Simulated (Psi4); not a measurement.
**MP3/def2-SVPD (core potential) run of CAgFO (Ag(CO)F)**

What is the vertical singlet–triplet gap of CAgFO (Ag(CO)F) at MP3/def2-SVPD (core potential)? 

The calculation is run with Psi4 1.11.

## Step 1: The molecule

The species is CAgFO (4 atoms), typed as a singlet with charge 0. SMILES: `[O+]#[C-]->[Ag][F]`. The shape comes from GFN2-xTB, which is rough for such elements, and wasn't checked as a minimum.

Bond lengths: Ag1–C2 1.910 Å, C2–O3 1.132 Å, Ag1–F4 1.889 Å. Angles: Ag1–C2–O3 178.5°, C2–Ag1–F4 179.3°.

## Step 2: A single-point energy at MP3/def2-SVPD (core potential)

input.json

```json
{
  "schema_name": "qcschema_input",
  "schema_version": 1,
  "molecule": {
    "schema_name": "qcschema_molecule",
    "schema_version": 2,
    "symbols": ["Ag", "C", "O", "F"],
    "geometry": [-0.02193972, 0.02927186, -1.4462263, 0.00047243, 0.01060136, 2.16273486, 0.04635498, -0.04605263, 4.29990172, -0.0248688, 0.0061794, -5.01641028],
    "molecular_charge": 0,
    "molecular_multiplicity": 1,
    "fix_symmetry": "c1",
    "fix_com": true,
    "fix_orientation": true
  },
  "driver": "energy",
  "model": {
    "method": "mp3",
    "basis": "def2-SVPD"
  },
  "keywords": {
    "puream": true,
    "e_convergence": 1e-09,
    "d_convergence": 1e-08,
    "scf_type": "pk",
    "num_frozen_docc": 3,
    "mp_type": "conv"
  }
}
```

On the command line:

```console
psi4 --qcschema input.json -n 1 --memory 1600MB
```

stdout, shortened:

```text
[...]
    !!!  WARNING: ECP capability is in beta. Please check occupations closely.  !!!
[...]
  Running in c1 symmetry.
[...]
  Nuclear repulsion =  143.627490370761393
[...]
  Multiplicity = 1
[...]
  Nalpha       = 21
  Nbeta        = 21
[...]
    Number of basis functions: 100
[...]
   @RHF iter   3:  -358.08972858113816   -7.59961e-02   3.86372e-04 DIIS/ADIIS
[...]
   @RHF iter  12:  -358.09189573571854   -4.54179e-11   1.80727e-08 DIIS
[...]
	SCS-MP2 Total Energy (a.u.)        :  -358.92332861482851
	SOS-MP2 Total Energy (a.u.)        :  -358.89120666162125
[...]
	SOS-PI-MP2 Total Energy (a.u.)     :  -358.95269211745949
[...]
	MP2 Total Energy (a.u.)            :  -358.98757252124301
[...]
	SCS-MP3 Total Energy (a.u.)        :  -358.91199290597979
[...]
	MP3 Total Energy (a.u.)            :  -358.94222968584808
[...]
```

The result, in JSON:

```text
{
 "driver": "energy",
 "model": {
  "method": "mp3",
  "basis": "def2-SVPD"
 },
 "success": true,
 "return_result": -358.9422296858481,
 "properties": {
  "calcinfo_nbasis": 100,
  "calcinfo_nmo": 100,
  "calcinfo_nalpha": 21,
  "calcinfo_nbeta": 21,
  "calcinfo_natom": 4,
  "nuclear_repulsion_energy": 143.6274903707614,
  "return_energy": -358.9422296858481,
  "scf_one_electron_energy": -840.246891784396,
  "scf_two_electron_energy": 338.5275056779105,
  "scf_dipole_moment": [2.5160541117397184e-05, 0.017945050406026675, 2.4244636325856703],
  "scf_total_energy": -358.0918957357241,
  "scf_iterations": 13,
  "mp2_same_spin_correlation_energy": -0.2808222271364682,
  "mp2_opposite_spin_correlation_energy": -0.6148545583824065,
  "mp2_singles_energy": 0.0,
  "mp2_doubles_energy": -0.8956767855188748,
  "mp2_correlation_energy": -0.8956767855189014,
  "mp2_total_energy": -358.987572521243
 }
}
```

Wall time 13 s (1 thread of Intel Xeon Platinum 8275CL at 3.00GHz (Skylake/Cascade Lake), shared host); peak memory 0.82 GiB.

## Step 3: The triplet at the same level

calc.dat

```
memory 1600 MB

molecule {
  0 3
  Ag    -0.011610     0.015490    -0.765310
  C      0.000250     0.005610     1.144470
  O      0.024530    -0.024370     2.275410
  F     -0.013160     0.003270    -2.654570
  symmetry c1
  no_reorient
  no_com
}

set basis def2-SVPD
set reference uhf
set puream true
set e_convergence 1e-09
set d_convergence 1e-08
set scf_type pk
set num_frozen_docc 3
set maxiter 200
set mp_type conv

energy("mp3")
```

On the command line:

```console
psi4 -n 1 calc.dat calc.out
```

calc.out, shortened:

```text
[...]
    !!!  WARNING: ECP capability is in beta. Please check occupations closely.  !!!
[...]
  Running in c1 symmetry.
[...]
  Nuclear repulsion =  143.627490308342999
[...]
  Multiplicity = 3
[...]
  Nalpha       = 22
  Nbeta        = 20
[...]
   @UHF iter   2:  -357.82910068421734   -7.06366e-02   5.31320e-03 ADIIS/DIIS
[...]
   @UHF iter 125:  -357.94695156076517   -1.62572e-11   1.89587e-08 DIIS
[...]
   @S^2 Observed:                2.012720649E+00
[...]
	SCS-MP2 Total Energy (a.u.)        :  -358.73458878289989
	SOS-MP2 Total Energy (a.u.)        :  -358.70486332907501
[...]
	SOS-PI-MP2 Total Energy (a.u.)     :  -358.76316423432837
[...]
	MP2 Total Energy (a.u.)            :  -358.79403969054960
[...]
	SCS-MP3 Total Energy (a.u.)        :  -358.72875135381844
[...]
	MP3 Total Energy (a.u.)            :  -358.77068997422384
[...]
```

It took 35 s on 1 thread of Intel Xeon Platinum 8275CL at 3.00GHz (Skylake/Cascade Lake), shared host; peak memory 0.84 GiB.

## Step 4: Outcome

At MP3/def2-SVPD (core potential), 3 core orbitals frozen:

```
                                                           quantity          value
                                              singlet: total energy  -358.94223 Eh
                       singlet: HOMO energy (Hartree–Fock orbitals)      -11.88 eV
                       singlet: LUMO energy (Hartree–Fock orbitals)        0.85 eV
                     singlet: HOMO–LUMO gap (Hartree–Fock orbitals)       12.73 eV
               singlet: correlation energy (3 core orbitals frozen)     -850.3 mEh
                                              triplet: total energy  -358.77069 Eh
triplet: HOMO energy (Hartree–Fock orbitals) (highest over α and β)       -7.27 eV
 triplet: LUMO energy (Hartree–Fock orbitals) (lowest over α and β)       -2.12 eV
               triplet: correlation energy (3 core orbitals frozen)     -823.7 mEh
                                                      triplet: ⟨S²⟩          2.013
                   vertical energy of the triplet above the singlet       4.668 eV
```

In words: At this shape the triplet lies 4.67 eV (108 kcal/mol) above the singlet.
